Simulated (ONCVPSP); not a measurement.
# Pseudopotential generation for O: ONCV, LDA (Perdew-Wang 92)

Do these settings give a usable potential? It is generated, then checked for transferability, scattering, ghosts and hardness.

The numbers are computed with ONCVPSP 4.0.1.1 (patched build) (LDA (Perdew-Wang 92), scalar-relativistic, spin-unpolarised reference atom).

### 1 The design

Typed settings, in words:

```json
{"element": "oxygen (O, Z = 8)", "type": "optimised norm-conserving Vanderbilt (ONCV)", "frozen core": "[He]", "valence charge": "6", "reference configuration": "2s2 2p3 (charge +1)", "partial waves": "2s: rc 0.95 bohr, ncon 4, nbas 8, qcut 6.6 1/bohr, 2 projectors, debl 3 Ha; 2p: rc 1.45 bohr, ncon 4, nbas 8, qcut 10.9 1/bohr, 2 projectors, debl 2.4 Ha; d scattering state at 0.02 Ha: rc 1.15 bohr, ncon 4, nbas 8, qcut 8.9 1/bohr, 2 projectors, debl 2 Ha", "local potential": "polynomial inside 0.95 bohr (lpopt 5, dvloc0 0 Ha)", "core correction": "not asked for"}
```

An earlier all-electron run gives the scale for the radii.

All-electron outer shells of the reference configuration (LDA (PZ), scalar-relativistic, ld1.x):

```json
{"shell": "1s", "level (eV)": "-529.73", "outermost node (bohr)": "–", "outermost maximum (bohr)": "0.13"}
{"shell": "2s", "level (eV)": "-39.40", "outermost node (bohr)": "0.28", "outermost maximum (bohr)": "0.86"}
{"shell": "2p", "level (eV)": "-24.59", "outermost node (bohr)": "–", "outermost maximum (bohr)": "0.78"}
```

### 2 Generation

Input file O.dat:

```
# ATOM AND REFERENCE CONFIGURATION
# atsym  z   nc   nv     iexc    psfile
  O 8.00    1    2  -001012      upf
#
#   n    l    f
    1    0    2.00
    2    0    2.00
    2    1    3.00
#
# PSEUDOPOTENTIAL AND OPTIMIZATION
# lmax
    2
#
#   l,   rc,      ep,       ncon, nbas, qcut
    0    0.95    0.00    4    8    6.60
    1    1.45    0.00    4    8   10.90
    2    1.15    0.02    4    8    8.90
#
# LOCAL POTENTIAL
# lloc, lpopt,  rc(5),   dvloc0
    4    5    0.95    0.00
#
# VANDERBILT-KLEINMAN-BYLANDER PROJECTORs
# l, nproj, debl
    0    2    3.00
    1    2    2.40
    2    2    2.00
#
# MODEL CORE CHARGE
# icmod, fcfact, rcfact
    0    0.00    0.00
#
# LOG DERIVATIVE ANALYSIS
# epsh1, epsh2, depsh
   -3.00    5.00    0.02
#
# OUTPUT GRID
# rlmax, drl
    6.00    0.01
#
# TEST CONFIGURATIONS
# ncnf
    4
# nvcnf
#   n    l    f
    2
    2    0    2.00
    2    1    4.00
#
    2
    2    0    2.00
    2    1    2.00
#
    2
    2    0    2.00
    2    1    1.00
#
    2
    2    0    1.00
    2    1    4.00
#
```

On the command line:

```console
oncvpsp.x < O.dat > O.out
```

The output, O.out (without the consistency checks and plot data):

```text
ONCVPSP  (Optimized Norm-Conservinng Vanderbilt PSeudopotential)
scalar-relativistic version 4.0.1.1, modified

#   n    l    f        energy (Ha)
    1    0    2.00    -1.9466821E+01
    2    0    2.00    -1.4479283E+00
    2    1    3.00    -9.0366975E-01

Reference configufation results
  iterations    23
  all-electron total energy (Ha)   -7.39168521D+01

Begin loop to  construct optimized pseudo wave functions
and semi-local pseudopoentials for all angular momenta

   Wellstate for l =  0  n =  4
     eigenvalue =   1.5521
     asymptotic potential =   2.0521
     half-point radius =  3.1063

Calculating optimized projector #   1

 for l=   0

    Fraction of norm inside rc  0.439268
    Optimizing pswf for qcut=   6.61 a_B^-1,  ecut=  21.86 Ha
    Residual kinetic energy error=  6.38D-03 Ha

    Energy error per electron        Cutoff
         Ha          eV             Ha
         0.01000     0.27211       19.26
         0.00100     0.02721      100.30
         0.00010     0.00272      189.17
         0.00001     0.00027      242.36

Calculating optimized projector #   2

 for l=   0

    Fraction of norm inside rc  0.052377
    Optimizing pswf for qcut=   6.61 a_B^-1,  ecut=  21.86 Ha
    Residual kinetic energy error=  2.60D-03 Ha

    Energy error per electron        Cutoff
         Ha          eV             Ha
         0.01000     0.27211       14.07
         0.00100     0.02721       26.56
         0.00010     0.00272       87.00
         0.00001     0.00027      193.41

   Wellstate for l =  1  n =  4
     eigenvalue =   1.4963
     asymptotic potential =   1.9963
     half-point radius =  3.3878

Calculating optimized projector #   1

 for l=   1

    Fraction of norm inside rc  0.767680
    Optimizing pswf for qcut=  10.90 a_B^-1,  ecut=  59.36 Ha
    Residual kinetic energy error=  3.03D-08 Ha

    Energy error per electron        Cutoff
         Ha          eV             Ha
         0.01000     0.27211       27.70
         0.00100     0.02721       36.11
         0.00010     0.00272       43.15
         0.00001     0.00027       48.74

Calculating optimized projector #   2

 for l=   1

    Fraction of norm inside rc  0.088491
    Optimizing pswf for qcut=  10.90 a_B^-1,  ecut=  59.36 Ha
    Residual kinetic energy error=  1.85D-07 Ha

    Energy error per electron        Cutoff
         Ha          eV             Ha
         0.01000     0.27211       26.56
         0.00100     0.02721       36.46
         0.00010     0.00272       44.56
         0.00001     0.00027       50.73

   Wellstate for l =  2  n =  3
     eigenvalue =   0.0200
     asymptotic potential =   0.5200
     half-point radius =  8.7255

   Wellstate for l =  2  n =  4
     eigenvalue =   2.0200
     asymptotic potential =   2.5200
     half-point radius =  2.8470

Calculating optimized projector #   1

 for l=   2

    Fraction of norm inside rc  0.003991
    Optimizing pswf for qcut=   8.92 a_B^-1,  ecut=  39.77 Ha
    Residual kinetic energy error=  5.00D-07 Ha

    Energy error per electron        Cutoff
         Ha          eV             Ha
         0.01000     0.27211        2.29
         0.00100     0.02721        7.39
         0.00010     0.00272       17.05
         0.00001     0.00027       27.67

Calculating optimized projector #   2

 for l=   2

    Fraction of norm inside rc  0.093528
    Optimizing pswf for qcut=   8.92 a_B^-1,  ecut=  39.77 Ha
    Residual kinetic energy error=  3.82D-05 Ha

    Energy error per electron        Cutoff
         Ha          eV             Ha
         0.01000     0.27211       14.98
         0.00100     0.02721       26.10
         0.00010     0.00272       36.09
         0.00001     0.00027       46.88

Construct Vanderbilt / Kleinmman-Bylander projectors

B matrix Hermiticity error, ll=   0
   1   2   -1.6078E-04

  Orthonormal projector coefficients  1.3499E+01  4.5355E+00

B matrix Hermiticity error, ll=   1
   1   2   -1.0057E-04

  Orthonormal projector coefficients -3.9956E+00 -9.4853E-01

B matrix Hermiticity error, ll=   2
   1   2    6.6544E-06

  Orthonormal projector coefficients -3.1379E+00 -6.5465E-01

Pseudoatom total energy  -15.089418

Diagnostic tests using Vanderbilt-Kleinman-Bylander pseudopotentials
  1 or more projectors used as specified by nproj input data

   l    rcore       rmatch      e in        delta e   norm test  slope test

   0   0.9502639   0.9791160  -1.4479283  -0.0000193   1.0000570   1.0001055
   0   0.9502639   0.9791160   1.5520717   0.0000064   1.0002321   1.0002321

   1   1.4531180   1.4972378  -0.9036697  -0.0000039   1.0000395   1.0000519
   1   1.4531180   1.4972378   1.4963303   0.0000245   1.0001043   1.0001043

   2   1.1507464   1.1856856   0.0200000   0.0000186   1.0000614   1.0000614
   2   1.1507464   1.1856856   2.0200000   0.0000459   1.0001126   1.0001126

 Testing for bound ghosts
   n   l    E NL Schr. Eq   E Basis Diag.   E Cutoff

   1   0       -1.447948       -1.428429    288.99

   2   1       -0.903674       -0.902599    143.21

   3   2       -0.064683        0.535471    257.49

 Testing for highly-localized positive-energy ghosts
       l    <radius>/rc     E Basis Diag.   E Cutoff

Test configuration 0

   n   l     f        eae           eps        diff
   1   0  2.0000  -19.46682094
   2   0  2.0000   -1.44792827   -1.44794759   -1.93D-05
   2   1  3.0000   -0.90366975   -0.90367368   -3.93D-06

    Total energies and differences
      AE_ref= -7.39168521D+01  AE_tst= -7.39168521D+01  dif=  0.00D+00
      PS_ref= -1.50894175D+01  PS_tst= -1.50894175D+01  dif= -5.33D-15
      PSP excitation error=  5.33D-15

Test configuration 1

   n   l     f        eae           eps        diff
   1   0  2.0000  -18.77404474
   2   0  2.0000   -0.87292515   -0.87191700    1.01D-03
   2   1  4.0000   -0.33800406   -0.33887920   -8.75D-04

    Total energies and differences
      AE_ref= -7.39168521D+01  AE_tst= -7.45263262D+01  dif= -6.09D-01
      PS_ref= -1.50894175D+01  PS_tst= -1.56996403D+01  dif= -6.10D-01
      PSP excitation error=  7.49D-04

Test configuration 2

   n   l     f        eae           eps        diff
   1   0  2.0000  -20.35414580
   2   0  2.0000   -2.13229951   -2.13104762    1.25D-03
   2   1  2.0000   -1.59331328   -1.58696701    6.35D-03

    Total energies and differences
      AE_ref= -7.39168521D+01  AE_tst= -7.26779270D+01  dif=  1.24D+00
      PS_ref= -1.50894175D+01  PS_tst= -1.38529674D+01  dif=  1.24D+00
      PSP excitation error=  2.48D-03

Test configuration 3

   n   l     f        eae           eps        diff
   1   0  2.0000  -21.42043782
   2   0  2.0000   -2.90719435   -2.89909947    8.09D-03
   2   1  1.0000   -2.39037665   -2.36683661    2.35D-02

    Total energies and differences
      AE_ref= -7.39168521D+01  AE_tst= -7.06945413D+01  dif=  3.22D+00
      PS_ref= -1.50894175D+01  PS_tst= -1.18832849D+01  dif=  3.21D+00
      PSP excitation error=  1.62D-02

Test configuration 4

   n   l     f        eae           eps        diff
   1   0  2.0000  -19.46633227
   2   0  1.0000   -1.45308603   -1.45348366   -3.98D-04
   2   1  4.0000   -0.90668188   -0.90939815   -2.72D-03

    Total energies and differences
      AE_ref= -7.39168521D+01  AE_tst= -7.33715191D+01  dif=  5.45D-01
      PS_ref= -1.50894175D+01  PS_tst= -1.45452357D+01  dif=  5.44D-01
      PSP excitation error=  1.15D-03
```

Wall time 4.3 s (1 thread of Neoverse-N1, shared host).

All-electron and pseudo partial waves u(r) = r·R(r), from the program's wave files:

```tsv
r (bohr)	2p AE	2p PS	2s AE	2s PS
0.072	0.0659	0.0282	-0.4129	0.0946
0.145	0.2045	0.1098	-0.3982	0.1887
0.217	0.3576	0.2313	-0.2049	0.2831
0.290	0.5032	0.3789	0.0467	0.3850
0.362	0.6260	0.5301	0.2901	0.4896
0.435	0.7259	0.6719	0.5048	0.5925
0.507	0.8002	0.7878	0.6756	0.6868
0.580	0.8530	0.8736	0.8059	0.7772
0.652	0.8856	0.9257	0.8957	0.8613
0.725	0.9020	0.9487	0.9528	0.9320
0.798	0.9047	0.9480	0.9817	0.9751
0.870	0.8964	0.9308	0.9877	0.9870
0.942	0.8798	0.9036	0.9766	0.9765
1.015	0.8563	0.8706	0.9519	0.9519
1.088	0.8279	0.8353	0.9175	0.9174
1.160	0.7965	0.7996	0.8767	0.8767
1.232	0.7627	0.7637	0.8316	0.8316
1.305	0.7270	0.7272	0.7833	0.7832
1.378	0.6906	0.6906	0.7337	0.7337
1.450	0.6545	0.6544	0.6848	0.6847
1.522	0.6186	0.6186	0.6366	0.6366
1.595	0.5829	0.5829	0.5892	0.5891
1.668	0.5480	0.5480	0.5435	0.5435
1.740	0.5147	0.5147	0.5007	0.5006
1.812	0.4826	0.4826	0.4601	0.4600
1.885	0.4514	0.4514	0.4213	0.4213
```

### 3 Transferability, from the output's test configurations

Energies count from the reference configuration 2s2 2p3; the error is all-electron less pseudo.

```csv
valence configuration,charge,ΔE all-electron (eV),error AE − PS (meV)
2s2 2p4,0,-16.585,+20
2s2 2p2,+2,33.713,+67
2s2 2p1,+3,87.684,+441
2s1 2p4,+1,14.839,+31
```

### 4 Logarithmic derivatives

Taken from the files of the generation run. The phase is arctan(r·R′/R) of the radial function R, unwrapped, with energies in Ha. A pole is an energy at which the radial function vanishes at the test radius. The pseudo phase is shifted by a multiple of π to meet the all-electron one at the reference energy. Levels narrower than the energy grid can be missing from the poles. The last column is the largest difference on the grid between −0.5 and +0.5 Ha.

| channel | radius (bohr) | reference (Ha) | poles AE | poles PS | window around the reference with phases within 0.05 rad (Ha) | largest difference near zero (rad) |
| --- | --- | --- | --- | --- | --- | --- |
| s | 0.96 | -1.45 | 3.64 | 3.64 | the whole range | 0.000 |
| p | 1.47 | -0.90 | -0.13 | -0.13 | the whole range | 0.000 |
| d | 1.16 | 0.02 | none | none | the whole range | 0.000 |

Phases (rad) along the scan:

```tsv
E (Ha)	s AE	s PS	d AE	d PS
-2.98	-0.150	-0.150	1.139	1.139
-2.54	-0.412	-0.412	1.106	1.106
-2.10	-0.646	-0.646	1.065	1.065
-1.66	-0.838	-0.838	1.016	1.016
-1.22	-0.988	-0.988	0.953	0.953
-0.78	-1.104	-1.104	0.872	0.872
-0.34	-1.196	-1.196	0.765	0.765
0.10	-1.268	-1.268	0.620	0.620
0.54	-1.328	-1.328	0.422	0.422
0.98	-1.378	-1.378	0.161	0.161
1.42	-1.420	-1.420	-0.149	-0.149
1.86	-1.456	-1.456	-0.459	-0.459
2.30	-1.489	-1.489	-0.721	-0.721
2.74	-1.518	-1.518	-0.920	-0.920
3.18	-1.545	-1.545	-1.066	-1.066
3.62	-1.570	-1.570	-1.175	-1.175
4.06	-1.593	-1.593	-1.258	-1.258
4.50	-1.616	-1.616	-1.323	-1.323
4.94	-1.639	-1.639	-1.376	-1.376
```

### 5 Plane-wave cutoff and ghosts

From the same output: the cutoffs (Ha) at which the residual kinetic energy of the hardest occupied pseudo-wave falls to 1 and 0.1 mHa per electron are 100 Ha and 189 Ha.

The program's own ghost test: no bound ghost flagged; no localised positive-energy state flagged.

Cutoff (Ha) at which the first wave of each channel reaches a given error (Ha per electron):

```tsv
error	s	p	d
1.0e-02	19.3	27.7	2.3
3.2e-03	30.8	32.1	4.2
1.0e-03	100.3	36.1	7.4
3.2e-04	170.6	39.8	11.8
1.0e-04	189.2	43.1	17.0
3.2e-05	203.2	46.0	22.4
1.0e-05	242.4	48.7	27.7
```

### 6 Summary of results

```
                                                quantity                  value
  cutoffs for 1 and 0.1 mHa per electron, occupied waves      100 Ha and 189 Ha
                                            bound ghosts             none found
                                          GHOST(+) flags     none at low energy
                            largest test error (AE − PS)  +441 meV, for 2s2 2p1
largest phase difference near zero energy, channels read              0.000 rad
```

What this shows: By total energies transferability is poor: the largest error is 441 meV on 87.7 eV, for 2s2 2p1. That test lies far up in energy; among those under 40 eV, nearer to bonding, the largest error is 67 meV. The potential is very hard: the looser tolerance needs 100 Ha. At the looser tolerance the 2s wave is the slowest; 2p needs 36 Ha. The program's ghost test flags no bound state. Near zero energy the phases of the channels with partial waves agree within 0.001 rad. These are tests on the free atom; a crystal test is still owed.
